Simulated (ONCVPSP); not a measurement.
# Pseudopotential generation for Ta: ONCV, PBE

Aim: build the potential from the settings below, then test how well it stands in for the atom: other configurations, scattering, ghost states and the plane-wave cutoff that it needs.

Method: ONCVPSP 4.0.1.1 (patched build), PBE, scalar-relativistic.

## Step 1: The design

Typed settings, in words:

```
element                 : tantalum (Ta, Z = 73)
type                    : optimised norm-conserving Vanderbilt (ONCV)
frozen core             : [Kr] 4d10 4f14
valence charge          : 13
reference configuration : 5s2 5p6 5d3 6s1.5 (charge +0.5)
partial waves           : 5s+6s: rc 2.05 bohr, ncon 4, nbas 7, qcut 5.7 1/bohr, 2 projectors; 5p: rc 1.30 bohr, ncon 4, nbas 8, qcut 6.5 1/bohr, 2 projectors, debl 3.4 Ha; 5d: rc 2.95 bohr, ncon 3, nbas 7, qcut 6.1 1/bohr, 2 projectors, debl 0.5 Ha
local potential         : polynomial inside 0.85 bohr (lpopt 5, dvloc0 0 Ha)
core correction         : polynomial model core, fcfact 0.15
```

The nodes and maxima of the atom's own shells, from an earlier all-electron run, set the scale for the radii.

All-electron outer shells of the reference configuration (PBE, scalar-relativistic, ld1.x):

```
shell  level (eV)  outermost node (bohr)  outermost maximum (bohr)
   5s      -76.44                   0.54                      0.98
   5p      -42.85                   0.58                      1.13
   4f      -28.14                      –                      0.44
   6s       -8.44                   1.32                      2.71
   5d       -6.91                   0.65                      1.58
   6p       -3.89                   1.59                      3.66
```

## Step 2: The generation run

The input, Ta.dat:

```
# ATOM AND REFERENCE CONFIGURATION
# atsym  z   nc   nv     iexc    psfile
  Ta 73.00   10    4        4      upf
#
#   n    l    f
    1    0    2.00
    2    0    2.00
    2    1    6.00
    3    0    2.00
    3    1    6.00
    3    2   10.00
    4    0    2.00
    4    1    6.00
    4    2   10.00
    4    3   14.00
    5    0    2.00
    5    1    6.00
    5    2    3.00
    6    0    1.50
#
# PSEUDOPOTENTIAL AND OPTIMIZATION
# lmax
    2
#
#   l,   rc,      ep,       ncon, nbas, qcut
    0    2.05    0.00    4    7    5.70
    1    1.30    0.00    4    8    6.50
    2    2.95    0.00    3    7    6.10
#
# LOCAL POTENTIAL
# lloc, lpopt,  rc(5),   dvloc0
    4    5    0.85    0.00
#
# VANDERBILT-KLEINMAN-BYLANDER PROJECTORs
# l, nproj, debl
    0    2    2.70
    1    2    3.40
    2    2    0.50
#
# MODEL CORE CHARGE
# icmod, fcfact, rcfact
    1    0.15    0.00
#
# LOG DERIVATIVE ANALYSIS
# epsh1, epsh2, depsh
   -4.00    5.00    0.02
#
# OUTPUT GRID
# rlmax, drl
    6.00    0.01
#
# TEST CONFIGURATIONS
# ncnf
    4
# nvcnf
#   n    l    f
    4
    5    0    2.00
    5    1    6.00
    5    2    3.00
    6    0    2.00
#
    4
    5    0    2.00
    5    1    6.00
    5    2    3.00
    6    0    1.00
#
    4
    5    0    2.00
    5    1    6.00
    5    2    3.00
    6    0    0.00
#
    4
    5    0    2.00
    5    1    6.00
    5    2    1.00
    6    0    0.00
#
```

Run with:

```bash
oncvpsp.x < Ta.dat > Ta.out
```

What the program wrote to Ta.out (without the consistency checks and plot data):

```text
ONCVPSP  (Optimized Norm-Conservinng Vanderbilt PSeudopotential)
scalar-relativistic version 4.0.1.1, modified

#   n    l    f        energy (Ha)
    1    0    2.00    -2.4760077E+03
    2    0    2.00    -4.2550397E+02
    2    1    6.00    -3.7286474E+02
    3    0    2.00    -9.7573512E+01
    3    1    6.00    -8.1919692E+01
    3    2   10.00    -6.3666886E+01
    4    0    2.00    -1.9994539E+01
    4    1    6.00    -1.4860554E+01
    4    2   10.00    -8.2919284E+00
    4    3   14.00    -1.0342963E+00
    5    0    2.00    -2.8093048E+00
    5    1    6.00    -1.5748857E+00
    5    2    3.00    -2.5383929E-01
    6    0    1.50    -3.1019244E-01

Reference configufation results
  iterations    31
  all-electron total energy (Ha)   -1.56044319D+04

Begin loop to  construct optimized pseudo wave functions
and semi-local pseudopoentials for all angular momenta

Calculating optimized projector #   1

 for l=   0

    Fraction of norm inside rc  0.983756
    Optimizing pswf for qcut=   5.70 a_B^-1,  ecut=  16.22 Ha
    Residual kinetic energy error=  5.62D-06 Ha

    Energy error per electron        Cutoff
         Ha          eV             Ha
         0.01000     0.27211        4.49
         0.00100     0.02721       10.17
         0.00010     0.00272       13.16
         0.00001     0.00027       16.09

Calculating optimized projector #   2

 for l=   0

    Fraction of norm inside rc  0.125488
    Optimizing pswf for qcut=   5.70 a_B^-1,  ecut=  16.22 Ha
    Residual kinetic energy error=  3.09D-05 Ha

    Energy error per electron        Cutoff
         Ha          eV             Ha
         0.01000     0.27211        4.00
         0.00100     0.02721       10.94
         0.00010     0.00272       14.53
         0.00001     0.00027       24.51

   Wellstate for l =  1  n =  7
     eigenvalue =   1.8251
     asymptotic potential =   2.3251
     half-point radius =  3.2873

Calculating optimized projector #   1

 for l=   1

    Fraction of norm inside rc  0.554247
    Optimizing pswf for qcut=   6.50 a_B^-1,  ecut=  21.10 Ha
    Residual kinetic energy error=  4.40D-03 Ha

    Energy error per electron        Cutoff
         Ha          eV             Ha
         0.01000     0.27211       17.91
         0.00100     0.02721       62.79
         0.00010     0.00272      117.27
         0.00001     0.00027      145.13

Calculating optimized projector #   2

 for l=   1

    Fraction of norm inside rc  0.056933
    Optimizing pswf for qcut=   6.50 a_B^-1,  ecut=  21.10 Ha
    Residual kinetic energy error=  2.44D-03 Ha

    Energy error per electron        Cutoff
         Ha          eV             Ha
         0.01000     0.27211       14.94
         0.00100     0.02721       24.38
         0.00010     0.00272       66.98
         0.00001     0.00027      118.82

   Wellstate for l =  2  n =  6
     eigenvalue =   0.2462
     asymptotic potential =   0.7462
     half-point radius =  5.6753

Calculating optimized projector #   1

 for l=   2

    Fraction of norm inside rc  0.814696
    Optimizing pswf for qcut=   6.09 a_B^-1,  ecut=  18.57 Ha
    Residual kinetic energy error=  2.96D-09 Ha

    Energy error per electron        Cutoff
         Ha          eV             Ha
         0.01000     0.27211        8.22
         0.00100     0.02721       10.64
         0.00010     0.00272       12.74
         0.00001     0.00027       14.44

Calculating optimized projector #   2

 for l=   2

    Fraction of norm inside rc  0.180722
    Optimizing pswf for qcut=   6.09 a_B^-1,  ecut=  18.57 Ha
    Residual kinetic energy error=  5.77D-09 Ha

    Energy error per electron        Cutoff
         Ha          eV             Ha
         0.01000     0.27211        7.79
         0.00100     0.02721       10.47
         0.00010     0.00272       12.72
         0.00001     0.00027       14.55

Construct Vanderbilt / Kleinmman-Bylander projectors

B matrix Hermiticity error, ll=   0
   1   2    3.1933E-04

  Orthonormal projector coefficients  2.0418E+01  1.6579E+00

B matrix Hermiticity error, ll=   1
   1   2   -4.7446E-04

  Orthonormal projector coefficients  1.8823E+01  2.6510E+00

B matrix Hermiticity error, ll=   2
   1   2    3.5964E-05

  Orthonormal projector coefficients  7.2516E+00 -7.7568E-01

Model core correction analysis
  based on d2Exc/dn_idn_j

d2excae - all-electron derivatives

   -2.811168D-02   -2.451503D-02   -1.004749D-02   -1.724218D-03
   -2.451538D-02   -2.484521D-02   -1.400140D-02   -2.813016D-03
   -1.006309D-02   -1.408537D-02   -1.708421D-02   -9.578574D-03
   -1.761535D-03   -3.033820D-03   -1.045575D-02   -1.162517D-02

d2excps - pseudofunction derivatives with no core correction

   -5.523895D-02   -3.314684D-02   -1.090455D-02   -4.199093D-03
   -3.314741D-02   -3.256946D-02   -1.585265D-02   -3.381022D-03
   -1.092043D-02   -1.593894D-02   -1.884705D-02   -1.000060D-02
   -4.239693D-03   -3.607918D-03   -1.090227D-02   -1.209587D-02

rms 2nd derivative error    7.784321E-03

Polynomial model core charge

d2excps - pseudofunction derivatives with core correction

   -3.645442D-02   -2.497265D-02   -9.172148D-03   -2.771518D-03
   -2.497314D-02   -2.635667D-02   -1.408080D-02   -2.942395D-03
   -9.187703D-03   -1.416473D-02   -1.773859D-02   -9.691182D-03
   -2.808933D-03   -3.163162D-03   -1.056842D-02   -1.167385D-02

rms 2nd derivative error    2.187081E-03

Pseudoatom total energy  -58.472593

Diagnostic tests using Vanderbilt-Kleinman-Bylander pseudopotentials
  1 or more projectors used as specified by nproj input data

   l    rcore       rmatch      e in        delta e   norm test  slope test

   0   2.0520621   2.1143672  -2.8093048   0.0000027   1.0002444   1.0002258
   0   2.0520621   2.1143672  -0.3101924   0.0000014   1.0000249   1.0000189

   1   1.3023987   1.3419424  -1.5748857  -0.0000207   1.0001351   1.0001700
   1   1.3023987   1.3419424   1.8251143  -0.0000043   1.0006523   1.0006523

   2   2.9557475   3.0454904  -0.2538393  -0.0000010   1.0000534   1.0000549
   2   2.9557475   3.0454904   0.2461607   0.0000006   1.0001206   1.0001206

 Testing for bound ghosts
   n   l    E NL Schr. Eq   E Basis Diag.   E Cutoff

       0                       -6.659267     45.48  WARNING - GHOST(-)
   1   0       -2.809302       -2.809260     45.48
   2   0       -0.310191       -0.296208     45.48

   2   1       -1.574906       -1.573875    178.00

   3   2       -0.253840       -0.253663     29.61

 Testing for highly-localized positive-energy ghosts
       l    <radius>/rc     E Basis Diag.   E Cutoff

       1        0.422384        6.010610    178.00  WARNING - GHOST(+)

       2        0.540952        4.746485     29.61  WARNING - GHOST(+)

Test configuration 0

   n   l     f        eae           eps        diff
   1   0  2.0000-2476.00770469
   2   0  2.0000 -425.50396687
   2   1  6.0000 -372.86474484
   3   0  2.0000  -97.57351170
   3   1  6.0000  -81.91969161
   3   2 10.0000  -63.66688599
   4   0  2.0000  -19.99453856
   4   1  6.0000  -14.86055436
   4   2 10.0000   -8.29192842
   4   3 14.0000   -1.03429630
   5   0  2.0000   -2.80930483   -2.80930216    2.67D-06
   5   1  6.0000   -1.57488568   -1.57490642   -2.07D-05
   5   2  3.0000   -0.25383929   -0.25384030   -1.01D-06
   6   0  1.5000   -0.31019244   -0.31019104    1.40D-06

    Total energies and differences
      AE_ref= -1.56044319D+04  AE_tst= -1.56044319D+04  dif=  0.00D+00
      PS_ref= -5.84725929D+01  PS_tst= -5.84725929D+01  dif=  1.42D-14
      PSP excitation error= -1.42D-14

Test configuration 1

   n   l     f        eae           eps        diff
   1   0  2.0000-2475.88045401
   2   0  2.0000 -425.37754144
   2   1  6.0000 -372.73829328
   3   0  2.0000  -97.44699169
   3   1  6.0000  -81.79317025
   3   2 10.0000  -63.54042099
   4   0  2.0000  -19.86799041
   4   1  6.0000  -14.73402809
   4   2 10.0000   -8.16546463
   4   3 14.0000   -0.90786717
   5   0  2.0000   -2.68280139   -2.68176743    1.03D-03
   5   1  6.0000   -1.44789044   -1.44769142    1.99D-04
   5   2  3.0000   -0.13196212   -0.13195142    1.07D-05
   6   0  2.0000   -0.20000968   -0.19997190    3.78D-05

    Total energies and differences
      AE_ref= -1.56044319D+04  AE_tst= -1.56045591D+04  dif= -1.27D-01
      PS_ref= -5.84725929D+01  PS_tst= -5.85998224D+01  dif= -1.27D-01
      PSP excitation error=  3.67D-05

Test configuration 2

   n   l     f        eae           eps        diff
   1   0  2.0000-2476.14704793
   2   0  2.0000 -425.64233993
   2   1  6.0000 -373.00315223
   3   0  2.0000  -97.71189400
   3   1  6.0000  -82.05807631
   3   2 10.0000  -63.80521892
   4   0  2.0000  -20.13295369
   4   1  6.0000  -14.99895064
   4   2 10.0000   -8.43025950
   4   3 14.0000   -1.17255225
   5   0  2.0000   -2.94752401   -2.94893567   -1.41D-03
   5   1  6.0000   -1.71333955   -1.71375591   -4.16D-04
   5   2  3.0000   -0.38537274   -0.38543677   -6.40D-05
   6   0  1.0000   -0.42703163   -0.42714398   -1.12D-04

    Total energies and differences
      AE_ref= -1.56044319D+04  AE_tst= -1.56042480D+04  dif=  1.84D-01
      PS_ref= -5.84725929D+01  PS_tst= -5.82885134D+01  dif=  1.84D-01
      PSP excitation error= -8.75D-05

Test configuration 3

   n   l     f        eae           eps        diff
   1   0  2.0000-2476.45735862
   2   0  2.0000 -425.95023915
   2   1  6.0000 -373.31114770
   3   0  2.0000  -98.01950689
   3   1  6.0000  -82.36569763
   3   2 10.0000  -64.11275572
   4   0  2.0000  -20.44065925
   4   1  6.0000  -15.30663254
   4   2 10.0000   -8.73780818
   4   3 14.0000   -1.47981005
   5   0  2.0000   -3.25430359   -3.25997130   -5.67D-03
   5   1  6.0000   -2.01955083   -2.02149962   -1.95D-03
   5   2  3.0000   -0.67295661   -0.67343400   -4.77D-04

    Total energies and differences
      AE_ref= -1.56044319D+04  AE_tst= -1.56036977D+04  dif=  7.34D-01
      PS_ref= -5.84725929D+01  PS_tst= -5.77377284D+01  dif=  7.35D-01
      PSP excitation error= -6.47D-04

Test configuration 4

   n   l     f        eae           eps        diff
   1   0  2.0000-2477.44615378
   2   0  2.0000 -426.94288454
   2   1  6.0000 -374.30399550
   3   0  2.0000  -99.00357650
   3   1  6.0000  -83.34982571
   3   2 10.0000  -65.09829891
   4   0  2.0000  -21.42385442
   4   1  6.0000  -16.29033841
   4   2 10.0000   -9.72224720
   4   3 14.0000   -2.46129969
   5   0  2.0000   -4.22289480   -4.23376987   -1.09D-02
   5   1  6.0000   -2.96293630   -2.96898033   -6.04D-03
   5   2  1.0000   -1.51219384   -1.51155685    6.37D-04

    Total energies and differences
      AE_ref= -1.56044319D+04  AE_tst= -1.56015425D+04  dif=  2.89D+00
      PS_ref= -5.84725929D+01  PS_tst= -5.55817727D+01  dif=  2.89D+00
      PSP excitation error= -1.40D-03
```

Wall time 4 s (1 thread of AMD EPYC 9R45, shared host).

Partial waves on a coarse radial grid (AE all-electron, PS pseudo):

```
r (bohr)    5d AE   5d PS    5p AE   5p PS
   0.148   0.1730  0.0031   0.3496  0.0314
   0.295  -0.2087  0.0232  -0.3321  0.1175
   0.443  -0.2907  0.0727  -0.4586  0.2621
   0.590  -0.1004  0.1544   0.0237  0.4566
   0.738   0.1505  0.2633   0.5313  0.6623
   0.885   0.3654  0.3851   0.8556  0.8503
   1.033   0.5240  0.5049   0.9999  0.9854
   1.180   0.6271  0.6063   1.0140  1.0127
   1.328   0.6868  0.6806   0.9507  0.9505
   1.475   0.7135  0.7229   0.8493  0.8492
   1.623   0.7171  0.7361   0.7338  0.7337
   1.770   0.7051  0.7261   0.6206  0.6205
   1.918   0.6827  0.7004   0.5158  0.5157
   2.065   0.6541  0.6662   0.4241  0.4241
   2.213   0.6215  0.6284   0.3452  0.3452
   2.360   0.5874  0.5906   0.2794  0.2794
   2.508   0.5524  0.5535   0.2246  0.2246
   2.655   0.5179  0.5181   0.1800  0.1800
   2.802   0.4840  0.4840   0.1438  0.1438
   2.950   0.4509  0.4509   0.1143  0.1143
   3.098   0.4191  0.4190   0.0906  0.0906
   3.245   0.3888  0.3888   0.0718  0.0718
   3.393   0.3599  0.3599   0.0566  0.0566
   3.540   0.3327  0.3327   0.0447  0.0447
   3.688   0.3069  0.3069   0.0351  0.0351
   3.835   0.2829  0.2829   0.0276  0.0276
```

Densities times 4π (e/bohr³); a dash where the program caps the true core:

```
r (bohr)  pseudo valence  true core  model core
   0.148           5.964          –       10.64
   0.443           7.026          –       9.904
   0.738            8.55          –       7.284
   1.033           7.952      6.461       3.698
   1.328            4.59      1.214       1.173
   1.623           2.118     0.2865      0.2865
   1.918          0.9808    0.07653     0.07653
   2.213          0.5044    0.02215     0.02215
   2.508          0.2927   0.006807    0.006807
   2.802          0.1843   0.002199    0.002199
   3.098          0.1198  0.0007313   0.0007313
   3.393         0.07858  0.0002511   0.0002511
   3.688         0.05143   8.81e-05    8.81e-05
```

## Step 3: The configuration tests of the same run

The tests as a table, with energies relative to 5s2 5p6 5d3 6s1.5.

```csv
valence configuration,charge,ΔE all-electron (eV),error AE − PS (meV)
5s2 5p6 5d3 6s2,0,-3.461,+1.0
5s2 5p6 5d3 6s1,+1,5.007,-2.4
5s2 5p6 5d3 6s0,+2,19.979,-18
5s2 5p6 5d1 6s0,+4,78.625,-38
```

## Step 4: Logarithmic derivatives

Taken from the files of the generation run. The phase is arctan(r·R′/R) of the radial function R, unwrapped, with energies in Ha. A pole is an energy at which the radial function vanishes at the test radius. The pseudo phase is shifted by a multiple of π to meet the all-electron one at the reference energy. Levels narrower than the energy grid can be missing from the poles. The last column is the largest difference on the grid between −0.5 and +0.5 Ha.

| channel | radius (bohr) | reference (Ha) | poles AE | poles PS | window around the reference with phases within 0.05 rad (Ha) | largest difference near zero (rad) |
| --- | --- | --- | --- | --- | --- | --- |
| s | 2.08 | -0.31 | -2.69, 3.21 | -2.69, 3.14 | below 4.9 | 0.000 |
| p | 1.32 | -1.57 | 2.05 | 2.05 | the whole range | 0.000 |
| d | 2.99 | -0.25 | -0.06, 2.31 | -0.06, 2.33, 4.68 | below 3.4 | 0.000 |

Phases (rad) along the scan:

```
E (Ha)    s AE    s PS    d AE    d PS
 -3.98   1.285   1.286   1.433   1.433
 -3.50   1.198   1.198   1.422   1.422
 -3.02   0.324   0.325   1.408   1.408
 -2.54  -1.672  -1.672   1.389   1.389
 -2.06  -1.812  -1.812   1.362   1.362
 -1.58  -1.913  -1.913   1.319   1.319
 -1.10  -2.050  -2.051   1.234   1.234
 -0.62  -2.321  -2.321   0.893   0.893
 -0.14  -2.987  -2.987  -1.459  -1.459
  0.34  -3.881  -3.881  -1.926  -1.926
  0.82  -4.293  -4.294  -3.452  -3.449
  1.30  -4.471  -4.472  -4.441  -4.439
  1.78  -4.567  -4.569  -4.619  -4.617
  2.26  -4.629  -4.631  -4.706  -4.702
  2.74  -4.675  -4.679  -4.778  -4.770
  3.22  -4.713  -4.719  -4.884  -4.861
  3.70  -4.748  -4.757  -5.272  -5.122
  4.18  -4.783  -4.800  -7.348  -7.263
  4.66  -4.824  -4.856  -7.680  -7.834
```

## Step 5: Plane-wave cutoff and ghosts

Read off the output, the cutoffs (Ha) at which the residual kinetic energy of the hardest occupied pseudo-wave falls to 1 and 0.1 mHa per electron: 63 Ha and 117 Ha.

The program's own ghost test: GHOST(-) flagged for s at -181.2 eV; GHOST(+) flagged for p at 163.6 eV, d at 129.2 eV.

Cutoff (Ha) at which the first wave of each channel reaches a given error (Ha per electron):

```
  error     s      p     d
1.0e-02   4.5   17.9   8.2
3.2e-03   5.8   23.3   9.5
1.0e-03  10.2   62.8  10.6
3.2e-04  11.8  105.6  11.7
1.0e-04  13.2  117.3  12.7
3.2e-05  14.3  125.7  13.6
1.0e-05  16.1  145.1  14.4
```

## Step 6: Outcome

| quantity | value |
| --- | --- |
| cutoffs for 1 and 0.1 mHa per electron, occupied waves | 63 Ha and 117 Ha |
| bound ghosts | s at -181.21 eV |
| GHOST(+) flags | p at 164 eV, d at 129 eV |
| largest test error (AE − PS) | -38 meV, for 5s2 5p6 5d1 6s0 |
| largest phase difference near zero energy, channels read | 0.000 rad |
| rms error of d²Exc/dn², without and with the model core | 7.78 and 2.19 mHa |

**Reading.** A bound ghost (s) makes it unfit for use: electrons can fall into a state that the atom doesn't have. By total energies transferability is fair: the largest error is 38 meV on 78.6 eV, for 5s2 5p6 5d1 6s0. That test lies far up in energy; among those under 40 eV, nearer to bonding, the largest error is 18 meV. By its cutoff, 63 Ha for the looser tolerance, it is hard. At the looser tolerance the 5p wave is the slowest; 6s needs 11 Ha. Near zero energy the phases of the channels with partial waves agree within 0.001 rad. The program also flags highly localised states, GHOST(+) (p, d). These are tests on the free atom; a crystal test is still owed.
